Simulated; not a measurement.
**GeH2Cl− (SMILES [Cl][GeH2-]) at CCSDT(Q)/STO-3G**

What is the energy change on altering one bond length of GeH2Cl− at CCSDT(Q)/STO-3G? 

The results are computed with an electronic-structure code.

6 further runs of the same task are left out: 5 that didn't finish, 1 set aside as unsound or not needed.

### 1 The molecule

The species is GeH2Cl− (4 atoms), meant as a singlet with charge -1. SMILES: `[Cl][GeH2-]`. The shape comes from GFN2-xTB, which is rough for such elements, and wasn't checked as a minimum.

Bond lengths: Cl1–Ge2 2.321 Å, Ge2–H3 1.756 Å, Ge2–H4 1.757 Å. Angles: Cl1–Ge2–H3 93.9°, Cl1–Ge2–H4 93.5°, H3–Ge2–H4 86.7°.

### 2 A single-point energy at CCSDT(Q)/STO-3G

The input, run.yaml:

```yaml
basis:
  gaussian: {orbitals: STO-3G}
crystal:
  periodic: [false, false, false]
  atoms:
    - symbol: Cl
      position_ang: [-1.566020, 0.389730, 1.014420]
    - symbol: Ge
      position_ang: [0.036260, -0.806600, -0.163840]
    - symbol: H
      position_ang: [0.151880, 0.384060, -1.448900]
    - symbol: H
      position_ang: [1.377880, 0.032810, 0.598330]
total_charge: -1
magnetization: {spin_polarized: false, initial_magnetization: 0}
correlation: {method: ccsdt_q, frozen_orbitals: {Cl: 5, Ge: 9, H: 0}}
accuracy: high
scf: {omitted_lower_state_checks: [cluster_reference, increment]}
```

The run is started by

```console
dft run run.yaml --threads 1 --pin off --max-ram 2610MiB --events-out events.jsonl --progress --plain --runs-dir runs
```

The log of the run:

```text
Warning: RAYON_NUM_THREADS=1 ignored (pool sized by the plan → 1); use --threads N
Functional definition: HF
  name "HF"
  exchange = exact_x
  correlation = 0
these checks for a lower state are left out or cut short: cluster_reference, increment
419 factors; integrals over basis functions are off by at most 4.7e-9 eV
mean field evaluation 1: about -68228.8264 eV, gradient 7.5e0 eV
mean field evaluation 2: about -68228.8630 eV, gradient 7.5e0 eV
mean field evaluation 4: about -68229.2360 eV, gradient 5.6e-1 eV
mean field evaluation 8: about -68229.2390 eV, gradient 9.7e-7 eV
mean field -68229.23897030 eV, -2507.3782847192 hartree, gradient 6.3e-8 eV, S^2 0.000000; 0 other end points of the search recorded, 0 dependent functions left out
14 core orbitals not correlated: weight in the atoms' cores, before any rotation towards them, 1.000 or more for the frozen orbitals, at most 0.000 for the correlated occupied ones
reference -68229.23897030 eV, -2507.3782847192 hartree; 12, 12 occupied and 3, 3 virtual orbitals, 419 factors
second order -1.09071272 eV of doubles, -0.00000000 eV of singles
cycle   1  -1.42430458 eV  change   -3.3e-1 eV  update   6.0e-2
cycle   2  -1.63848557 eV  change   -2.1e-1 eV  update   2.5e-2
cycle   3  -1.64627193 eV  change   -7.8e-3 eV  update   5.4e-3
cycle   4  -1.64868605 eV  change   -2.4e-3 eV  update   2.5e-3
cycle   5  -1.64890899 eV  change   -2.2e-4 eV  update   7.9e-4
cycle   6  -1.64881509 eV  change    9.4e-5 eV  update   3.2e-4
cycle   7  -1.64874521 eV  change    7.0e-5 eV  update   1.2e-4
cycle   8  -1.64874641 eV  change   -1.2e-6 eV  update   5.8e-5
cycle   9  -1.64875778 eV  change   -1.1e-5 eV  update   1.6e-5
cycle  10  -1.64875733 eV  change    4.5e-7 eV  update   4.2e-6
cycle  11  -1.64875758 eV  change   -2.5e-7 eV  update   1.7e-6
cycle  12  -1.64875713 eV  change    4.5e-7 eV  update   6.2e-7
cycle  13  -1.64875712 eV  change    1.1e-8 eV  update   3.3e-7
cycle  14  -1.64875719 eV  change   -6.8e-8 eV  update   1.5e-7
cycle  15  -1.64875723 eV  change   -4.5e-8 eV  update   5.7e-8
cycle  16  -1.64875725 eV  change   -1.5e-8 eV  update   1.9e-8
cycle  17  -1.64875703 eV  change    2.2e-7 eV  update   7.9e-8
cycle  18  -1.64875694 eV  change    9.1e-8 eV  update   3.1e-8
cycle  19  -1.64875692 eV  change    1.5e-8 eV  update   1.2e-8
cycle  20  -1.64875692 eV  change   7.4e-10 eV  update   4.6e-9
cycle  21  -1.64875692 eV  change  -4.8e-10 eV  update   1.7e-9
perturbative correction 0.00021746 eV, 0.0000079916 hartree
Total energy: -68230.88750976 eV, -2507.4388674269 hartree
Checks for a lower state left out: cluster_reference, increment
```

It took 0.56 s on 1 thread of Arm Neoverse V1, shared host.

### 3 The distorted shape

The input, molecule.yaml:

```yaml
crystal:
  periodic: [false, false, false]
  atoms:
    - {symbol: Cl, position_ang: [-1.966600, 0.688820, 1.308992]}
    - {symbol: Ge, position_ang: [0.036260, -0.806600, -0.163840]}
    - {symbol: H, position_ang: [0.151880, 0.384060, -1.448900]}
    - {symbol: H, position_ang: [1.377880, 0.032810, 0.598330]}
basis:
  gaussian:
    orbitals: STO-3G
total_charge: -1
correlation:
  method: ccsdt_q
  frozen_orbitals: {Cl: 5, Ge: 9, H: 0}
accuracy: high
scf:
  omitted_lower_state_checks: [cluster_reference, increment]
```

The run is started by

```console
dft run molecule.yaml --threads 1 --pin off --max-ram 2610MiB --events-out events.jsonl --progress --plain --runs-dir runs
```

The log of the run:

```text
Warning: RAYON_NUM_THREADS=1 ignored (pool sized by the plan → 1); use --threads N
Functional definition: HF
  name "HF"
  exchange = exact_x
  correlation = 0
these checks for a lower state are left out or cut short: cluster_reference, increment
406 factors; integrals over basis functions are off by at most 8.7e-9 eV
mean field evaluation 1: about -68227.4385 eV, gradient 8.5e0 eV
mean field evaluation 2: about -68227.4659 eV, gradient 8.4e0 eV
mean field evaluation 4: about -68228.0581 eV, gradient 5.9e-1 eV
mean field evaluation 8: about -68228.0602 eV, gradient 1.2e-5 eV
mean field -68228.06022805 eV, -2507.3349667405 hartree, gradient 9.7e-9 eV, S^2 0.000000; 0 other end points of the search recorded, 0 dependent functions left out
14 core orbitals not correlated: weight in the atoms' cores, before any rotation towards them, 1.000 or more for the frozen orbitals, at most 0.000 for the correlated occupied ones
reference -68228.06022805 eV, -2507.3349667405 hartree; 12, 12 occupied and 3, 3 virtual orbitals, 406 factors
second order -1.13159457 eV of doubles, -0.00000000 eV of singles
cycle   1  -1.47336002 eV  change   -3.4e-1 eV  update   6.8e-2
cycle   2  -1.69263375 eV  change   -2.2e-1 eV  update   2.9e-2
cycle   3  -1.72360431 eV  change   -3.1e-2 eV  update   9.7e-3
cycle   4  -1.72527157 eV  change   -1.7e-3 eV  update   3.3e-3
cycle   5  -1.72539149 eV  change   -1.2e-4 eV  update   1.8e-3
cycle   6  -1.72564375 eV  change   -2.5e-4 eV  update   4.5e-4
cycle   7  -1.72556745 eV  change    7.6e-5 eV  update   2.0e-4
cycle   8  -1.72548590 eV  change    8.2e-5 eV  update   1.0e-4
cycle   9  -1.72550849 eV  change   -2.3e-5 eV  update   3.7e-5
cycle  10  -1.72551684 eV  change   -8.4e-6 eV  update   1.4e-5
cycle  11  -1.72551711 eV  change   -2.6e-7 eV  update   7.0e-6
cycle  12  -1.72551902 eV  change   -1.9e-6 eV  update   2.7e-6
cycle  13  -1.72551802 eV  change    9.9e-7 eV  update   1.1e-6
cycle  14  -1.72551790 eV  change    1.2e-7 eV  update   4.2e-7
cycle  15  -1.72551812 eV  change   -2.2e-7 eV  update   1.8e-7
cycle  16  -1.72551822 eV  change   -1.0e-7 eV  update   7.9e-8
cycle  17  -1.72551819 eV  change    2.9e-8 eV  update   4.0e-8
cycle  18  -1.72551819 eV  change   2.9e-10 eV  update   2.5e-8
cycle  19  -1.72551804 eV  change    1.5e-7 eV  update   1.5e-7
cycle  20  -1.72551800 eV  change    4.2e-8 eV  update   7.9e-8
cycle  21  -1.72551801 eV  change   -8.5e-9 eV  update   3.4e-8
cycle  22  -1.72551802 eV  change   -1.2e-8 eV  update   1.2e-8
cycle  23  -1.72551802 eV  change   -5.7e-9 eV  update   6.3e-9
cycle  24  -1.72551802 eV  change   -1.0e-9 eV  update   1.8e-9
perturbative correction 0.00040481 eV, 0.0000148765 hartree
Total energy: -68229.78534126 eV, -2507.3983634817 hartree
Checks for a lower state left out: cluster_reference, increment
```

Run time: 0.58 s. Hardware: 1 thread of Arm Neoverse V1, shared host.

### 4 Results

At CCSDT(Q)/STO-3G, 14 core orbitals frozen:

| quantity | value |
| --- | --- |
| first shape: total energy | -2507.43887 Eh |
| first shape: correlation energy (14 core orbitals frozen) | -60.6 mEh |
| first shape: T1 diagnostic | 0.006 |
| distorted shape: total energy | -2507.39836 Eh |
| distorted shape: correlation energy (14 core orbitals frozen) | -63.4 mEh |
| distorted shape: T1 diagnostic | 0.008 |
| energy change with the Cl1–Ge2 bond stretched from 2.321 to 2.901 Å | 1.102 eV |

In words: With the Cl1–Ge2 bond stretched from 2.321 to 2.901 Å the energy rises by 1.10 eV (25 kcal/mol). The first shape isn't relaxed at this level, so the change isn't measured from a minimum. The minimal basis adds a large error of its own.
